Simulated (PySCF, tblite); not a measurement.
# C₃H₈B₂N radical: geometry, infrared bands and EPR parameters

Wanted: the infrared bands and EPR parameters of C₃H₈B₂N radical (`BB[N]C1CC1`), by calculation.

Programs: tblite 0.8.0 and PySCF 2.14.0, with density-fitted response routines of our own. Each step states its level of theory. These are calculated values for one molecule in the gas phase, unless marked as measured. Atoms are numbered from 0 throughout.

## (1) The molecule as given

14 atoms, charge 0, multiplicity 2; geometry from: force field or distance geometry start.

Bonds of the start (Å): B0–B1 1.68, B1–N2 1.52, N2–C3 1.47, C3–C4 1.53, C4–C5 1.52, C5–C3 1.53, B0–H6 1.17, B0–H7 1.18, B1–H8 1.17, C3–H9 1.10, C4–H10 1.12, C4–H11 1.11, C5–H12 1.12, C5–H13 1.11.

## (2) Relaxing the molecule with GFN2-xTB

Job settings and geometry (Å):

```
{"job": {"kind": "relax", "xc": "GFN2-xTB", "basis": "xTB"}, "charge": 0, "multiplicity": 2}
B      2.429600    -0.550400    -0.251100
B      1.599000     0.874300    -0.546700
N      0.312300     1.183000     0.200800
C     -0.768100     0.362100    -0.352900
C     -2.020400     0.402800     0.520900
C     -1.140200    -0.832000     0.528100
H      3.459900    -0.742600    -0.780600
H      1.973700    -1.352800     0.484100
H      2.112400     1.694100    -1.211300
H     -0.955600     0.322000    -1.437100
H     -2.972200     0.266000    -0.046900
H     -1.954500     1.016000     1.438500
H     -0.534100    -0.945200     1.464800
H     -1.542400    -1.697600    -0.032600
```

The run is started by

```bash
$ OMP_NUM_THREADS=1 python probes_run.py task.json out
```

This one command runs all jobs of the session in turn.

The program printed:

```text
step      E/eV     max force
  0    -428.43651    5.254
  1    -429.05728    3.387
  2    -429.30453    4.628
  3    -429.46017    1.232
  4    -429.53130    1.059
  5    -429.62312    1.097
  6    -429.68137    1.058
  7    -429.74702    0.748
  8    -429.78589    0.554
  9    -429.83038    0.762
 10    -429.87285    0.853
 11    -429.91023    0.533
 12    -429.93646    0.507
 13    -429.96180    0.503
 14    -429.99728    0.682
 15    -430.02681    0.494
 16    -430.04628    0.351
 17    -430.06469    0.415
 18    -430.08564    0.624
 19    -430.10949    0.649
 20    -430.13124    0.592
 21    -430.14783    0.407
 22    -430.16164    0.301
 23    -430.17311    0.358
 24    -430.18235    0.230
 25    -430.18860    0.272
 26    -430.19527    0.268
 27    -430.20192    0.273
 28    -430.20803    0.201
 29    -430.21182    0.146
 30    -430.21454    0.161
 31    -430.21722    0.167
 32    -430.21985    0.153
 33    -430.22181    0.103
 34    -430.22338    0.110
 35    -430.22509    0.126
 36    -430.22734    0.123
 37    -430.22987    0.113
 38    -430.23230    0.127
 39    -430.23438    0.117
 40    -430.23653    0.132
 41    -430.23893    0.120
 42    -430.24289    0.146
 43    -430.25086    0.290
 44    -430.26607    0.583
 45    -430.28245    0.710
 46    -430.30476    1.173
 47    -430.38668    1.152
 48    -430.49496    1.272
 49    -430.60051    1.316
 50    -430.55769    2.959
 51    -430.68387    1.166
 52    -430.73554    1.086
 53    -430.77847    0.497
 54    -430.79451    0.373
 55    -430.80522    0.276
 56    -430.81602    0.298
 57    -430.81917    0.190
 58    -430.82261    0.120
 59    -430.82457    0.120
 60    -430.82727    0.159
 61    -430.82927    0.180
 62    -430.83097    0.129
 63    -430.83229    0.109
 64    -430.83346    0.086
 65    -430.83439    0.074
 66    -430.83512    0.069
 67    -430.83572    0.065
 68    -430.83628    0.076
 69    -430.83682    0.067
 70    -430.83732    0.059
 71    -430.83777    0.056
 72    -430.83815    0.056
 73    -430.83846    0.047
 74    -430.83874    0.055
 75    -430.83904    0.050
 76    -430.83939    0.053
 77    -430.83978    0.048
 78    -430.84017    0.042
 79    -430.84052    0.047
 80    -430.84085    0.046
 81    -430.84119    0.046
 82    -430.84153    0.052
 83    -430.84185    0.047
 84    -430.84217    0.057
 85    -430.84251    0.051
 86    -430.84282    0.040
 87    -430.84303    0.040
 88    -430.84317    0.030
 89    -430.84326    0.029
 90    -430.84335    0.024
 91    -430.84342    0.025
 92    -430.84350    0.027
 93    -430.84360    0.036
 94    -430.84378    0.044
 95    -430.84413    0.054
 96    -430.84480    0.074
 97    -430.84580    0.101
 98    -430.84695    0.092
 99    -430.84731    0.156
100    -430.84780    0.121
101    -430.84967    0.070
102    -430.85054    0.078
103    -430.85239    0.192
104    -430.85401    0.077
105    -430.85548    0.055
106    -430.85626    0.050
107    -430.85654    0.046
108    -430.85689    0.049
109    -430.85730    0.064
110    -430.85762    0.061
111    -430.85807    0.055
112    -430.85851    0.053
113    -430.85896    0.052
114    -430.85939    0.053
115    -430.85993    0.060
116    -430.86074    0.071
117    -430.86205    0.104
118    -430.86385    0.117
119    -430.86650    0.134
120    -430.86886    0.212
121    -430.87336    0.315
122    -430.87699    0.162
123    -430.88126    0.125
124    -430.88130    0.126
125    -430.88320    0.190
126    -430.88416    0.094
127    -430.88474    0.066
128    -430.88539    0.063
129    -430.88617    0.055
130    -430.88693    0.057
131    -430.88745    0.085
132    -430.88778    0.065
133    -430.88805    0.053
134    -430.88829    0.035
135    -430.88851    0.050
136    -430.88888    0.047
137    -430.88914    0.053
138    -430.88943    0.045
139    -430.88967    0.039
140    -430.88980    0.037
141    -430.88991    0.023
142    -430.89004    0.024
143    -430.89018    0.037
144    -430.89034    0.058
145    -430.89050    0.053
146    -430.89066    0.036
147    -430.89075    0.031
148    -430.89083    0.018
149    -430.89087    0.013
150    -430.89088    0.006
```

Hardware: 1 thread of Arm Neoverse V2, shared host.

Step by step: (not every step is listed)

| step | energy from step 0 (eV) | largest force (eV/Å) |
| --- | --- | --- |
| 0 | 0.0000 | 5.2536 |
| 1 | -0.6208 | 3.3871 |
| 2 | -0.8680 | 4.6283 |
| 3 | -1.0237 | 1.2323 |
| 4 | -1.0948 | 1.0592 |
| 5 | -1.1866 | 1.0968 |
| 6 | -1.2449 | 1.0581 |
| 7 | -1.3105 | 0.7485 |
| 8 | -1.3494 | 0.5545 |
| 21 | -1.7113 | 0.4069 |
| 34 | -1.7869 | 0.1101 |
| 47 | -1.9502 | 1.1517 |
| 60 | -2.3908 | 0.1589 |
| 73 | -2.4019 | 0.0466 |
| 86 | -2.4063 | 0.0396 |
| 99 | -2.4108 | 0.1558 |
| 112 | -2.4220 | 0.0526 |
| 125 | -2.4467 | 0.1899 |
| 138 | -2.4529 | 0.0454 |
| 145 | -2.4540 | 0.0525 |
| 146 | -2.4542 | 0.0358 |
| 147 | -2.4542 | 0.0310 |
| 148 | -2.4543 | 0.0178 |
| 149 | -2.4544 | 0.0127 |
| 150 | -2.4544 | 0.0062 |

Distances of close pairs at the start and the end, largest changes first:

| bond | before (Å) | after (Å) | change (Å) |
| --- | --- | --- | --- |
| B0–N2 | 2.773 | 1.535 | -1.238 |
| B1–N2 | 1.520 | 1.325 | -0.195 |
| B0–B1 | 1.675 | 1.770 | +0.094 |
| N2–C3 | 1.466 | 1.404 | -0.062 |
| C5–H12 | 1.121 | 1.079 | -0.042 |
| C4–H10 | 1.117 | 1.079 | -0.037 |
| C5–H13 | 1.107 | 1.079 | -0.028 |
| C4–H11 | 1.106 | 1.079 | -0.026 |

The final coordinates are the input of the step that follows.

## (3) Harmonic vibrations with GFN2-xTB

Job settings and geometry (Å):

```
{"job": {"kind": "ir", "xc": "GFN2-xTB", "basis": "xTB"}, "charge": 0, "multiplicity": 2}
B      2.097878    -0.367899    -0.766872
B      1.620712     0.971725     0.286606
N      0.739451     0.190208    -0.320458
C     -0.576104    -0.293654    -0.392387
C     -1.714071     0.563026     0.092478
C     -1.321336    -0.659275     0.865472
H      2.571550     0.028238    -1.775094
H      2.375938    -1.452058    -0.389817
H      1.831178     1.890829     0.949706
H     -0.745733    -0.913824    -1.266584
H     -2.637877     0.552006    -0.465445
H     -1.460999     1.524783     0.511456
H     -0.808127    -0.515470     1.804205
H     -1.973138    -1.519109     0.844569
```

The program printed:

```text
mode    cm-1     km/mol
  1      33.0      1.98
  2     148.0      0.82
  3     184.2      0.70
  4     325.7      4.74
  5     383.5      0.30
  6     453.8      3.14
  7     477.6      5.20
  8     620.7     51.53
  9     684.9     38.43
 10     759.8      3.05
 11     800.5     11.18
 12     818.3     22.60
 13     848.8      2.63
 14     877.5     38.95
 15     901.6     28.48
 16     946.4     15.88
 17    1015.7      5.83
 18    1060.4      1.71
 19    1068.6      6.74
 20    1083.2      0.02
 21    1109.4      5.71
 22    1152.5      0.07
 23    1194.7     88.00
 24    1248.8      1.94
 25    1342.4      8.93
 26    1424.4      0.17
 27    1469.1      3.10
 28    1647.3     67.88
 29    2505.3    182.53
 30    2533.6    210.00
 31    2768.6    103.56
 32    3016.5     28.29
 33    3089.1     10.79
 34    3090.0     29.24
 35    3097.3      5.54
 36    3115.3     52.46
```

Hardware: 1 thread of Arm Neoverse V2, shared host.

Which atoms move in the most intense modes:

| cm⁻¹ | km/mol | atoms |
| --- | --- | --- |
| 621 | 51.5 | H8 55 %, B1 29 % |
| 878 | 39.0 | H6 40 %, H7 25 %, B0 15 % |
| 1195 | 88.0 | H7 45 %, H6 43 % |
| 1647 | 67.9 | N2 57 %, B1 33 % |
| 2505 | 182.5 | H6 92 % |
| 2534 | 210.0 | H7 92 % |
| 2769 | 103.6 | H8 89 %, B1 11 % |
| 3115 | 52.5 | H11 35 %, H12 21 %, H13 17 %, H10 16 % |

The optimised geometry no longer has the bonds of the starting formula, so what follows describes that rearranged structure.

## (4) g tensor and hyperfine couplings: B3LYP/pcH-1

The job, as its differences from that of step 3:

```diff
@@ -1,2 +1,2 @@
-{"job": {"kind": "ir", "xc": "GFN2-xTB", "basis": "xTB"}, "charge": 0, "multiplicity": 2}
+{"job": {"kind": "epr", "basis": "pcH-1"}, "charge": 0, "multiplicity": 2}
 B      2.097878    -0.367899    -0.766872
```

Level: UKS B3LYP, pcH-1 on B C H N, non-relativistic, mean-field spin-orbit, GIAO.

The program printed:

```text
UKS, coarse grid
  cycle   1  E = -223.47910812  |g| = 2.83e-01
  cycle   2  E = -223.46311979  |g| = 3.50e-01
  cycle   3  E = -223.51968442  |g| = 9.67e-02
  cycle   4  E = -223.52332839  |g| = 3.53e-02
  cycle   5  E = -223.52388421  |g| = 8.05e-03
  cycle   6  E = -223.52392265  |g| = 2.65e-03
  cycle   7  E = -223.52392879  |g| = 7.81e-04
UKS, final grid
  cycle   1  E = -223.52392751  |g| = 8.56e-04
  cycle   2  E = -223.52392728  |g| = 1.54e-03
  cycle   3  E = -223.52392829  |g| = 1.98e-04
  cycle   4  E = -223.52392838  |g| = 1.90e-04
  cycle   5  E = -223.52392845  |g| = 3.87e-05
  cycle   6  E = -223.52392845  |g| = 1.18e-05
E = -223.52392845 Eh   <S^2> = 0.7524 (exact 0.7500)
g shifts (ppm)      1          2          3
  rmc          -113       -113       -113
  gc              8         -1         23
  oz_so        -465        332       1127
  total        -570        218       1037
hyperfine (MHz)  atom isotope    a_iso     a_fc   dipolar eigenvalues
    0   11B       8.37       8.37    -26.76    -23.79     50.55
    1   11B     103.79     103.79    -27.43    -25.61     53.04
    2   14N      20.27      20.27     -6.22     -4.14     10.36
    3   13C      55.59      55.59     -5.59     -4.83     10.42
    4   13C       5.72       5.72     -2.96     -2.67      5.64
    5   13C      -0.40      -0.40     -0.75     -0.28      1.03
    6    1H      86.33      86.33    -14.11     -1.47     15.58
    7    1H     -20.40     -20.40    -12.87     -3.65     16.52
    8    1H      54.24      54.24    -12.49     -2.13     14.62
    9    1H      -4.07      -4.07     -4.26     -1.44      5.70
   10    1H       2.06       2.06     -2.08     -0.50      2.58
   11    1H      -1.99      -1.99     -2.52     -0.00      2.52
   12    1H       2.71       2.71     -1.63     -1.49      3.12
   13    1H      -0.13      -0.13     -1.03     -0.75      1.79
```

Run time: 39 s. Hardware: 1 thread of Arm Neoverse V2, shared host; peak memory 0.83 GiB.

Principal g values 2.00175, 2.00254, 2.00336; g(iso) = 2.00255, against 2.00232 for a free electron.

Hyperfine couplings, nucleus by nucleus at this fixed geometry (no averaging over rotations):

| nuclei | isotope | a(iso) (MHz) | a(iso) (G, at g = 2.0023) | largest dipolar term (MHz) |
| --- | --- | --- | --- | --- |
| B1 | 11B | 103.8 | 37.0 | 53.0 |
| H6 | 1H | 86.3 | 30.8 | 15.6 |
| C3 | 13C | 55.6 | 19.8 | 10.4 |
| H8 | 1H | 54.2 | 19.4 | 14.6 |
| H7 | 1H | -20.4 | -7.3 | 16.5 |
| N2 | 14N | 20.3 | 7.2 | 10.4 |
| B0 | 11B | 8.4 | 3.0 | 50.5 |
| C4 | 13C | 5.7 | 2.0 | 5.6 |
| H9 | 1H | -4.1 | -1.5 | 5.7 |
| H12 | 1H | 2.7 | 1.0 | 3.1 |
| H10 | 1H | 2.1 | 0.7 | 2.6 |
| H11 | 1H | -2.0 | -0.7 | 2.5 |
| C5 | 13C | -0.4 | -0.1 | 1.0 |
| H13 | 1H | -0.1 | 0.0 | 1.8 |

Mulliken spin populations:

B0 0.45; B1 0.45; N2 0.03; C3 0.03; C4 0.03; C5 0.00; H6 0.02; H7 -0.03; H8 0.01; H9 0.00; H10 0.00; H11 0.00; H12 0.00; H13 0.00

The fields below are evaluated on a grid from the run's orbitals.

ELF in a plane through or near 4 of the atoms.

Ten even steps from ' ' (0.00) to '@' (1.00):
```
                                                        
                                                        
                                                        
                --++**--                                
              ==%%@@@@%%--      ..++==::                
            ..==%%@@@@%%--    ..%%@@@@##..              
            ::==**##**++::    ==@@@@@@@@--              
            ::++++::::++++..  --@@@@@@%%--              
          ::--++**==**%%%%==..::++==--++==::            
        ::++****++==**==--##++++##..--****--            
      ..++%%@@++....%%##**%%..==**++====--..            
      ..++%%%%++....####++++::..--::....                
        ..--======--::..  **%%@@**..                    
            ..::----..    **@@@@**                      
              ......      ::++**::                      
                              ..                        
                                                        
                                                        
                                                        
                                                        
```
The map spans 11.0 Å across and 9.7 Å up, centred on the molecule. Atoms in the plane (x, y in Å): N2 (-0.8, 0.1), C3 (0.5, -0.5), C4 (1.7, 0.4), H11 (1.5, 1.5).

On the surface of density 0.002 e/bohr³ the electrostatic potential runs from -0.79 to 1.01 V.

The spin density lies nearest to B0, B1 about 32 % each; N2 9 %; H6 9 %; H8 6 %.

## (5) Results

| quantity | value |
| --- | --- |
| strongest single infrared mode (GFN2-xTB) | 2534 cm⁻¹, 210 km/mol |
| zero-point energy (GFN2-xTB) | 67.6 kcal/mol |
| g(iso) (B3LYP) | 2.00255 |
| ⟨S²⟩ | 0.752 (exact 0.75) |
| largest a(iso) | 11B on B1, 103.8 MHz |
| potential on the surface of density 0.002 e/bohr³, 1st and 99th percentile | -0.79 V and 1.01 V |

The optimisation took 150 steps and gained 2.454 eV; among the close pairs (by a distance rule), B0–N2 changed most, from 2.773 to 1.535 Å. That is a new bond, so the results belong to the closed-up structure, not to the formula as drawn. The frame itself reshapes: B0···N2 goes from 2.77 to 1.53 Å. All 36 modes are real, so the xTB geometry is a minimum. The strongest single mode, at 2534 cm⁻¹, moves mainly H7. GFN2-xTB is a fitted tight-binding method: band positions and strengths are rough. Its intensities can rank the bands wrongly. The structure rearranged or came apart on optimisation; the results belong to the end geometry, not to the formula as drawn. The largest spin populations lie on B0 (0.45 e), B1 (0.45 e). The isotropic g lies 0.2 ppt above the free-electron value. These values are for one conformer; the search (at its own cheap level) found 2 more, at 0.00, 0.12 kcal/mol (those within 0.05 may be mirror or relabelled copies), and measured spectra average over such forms.
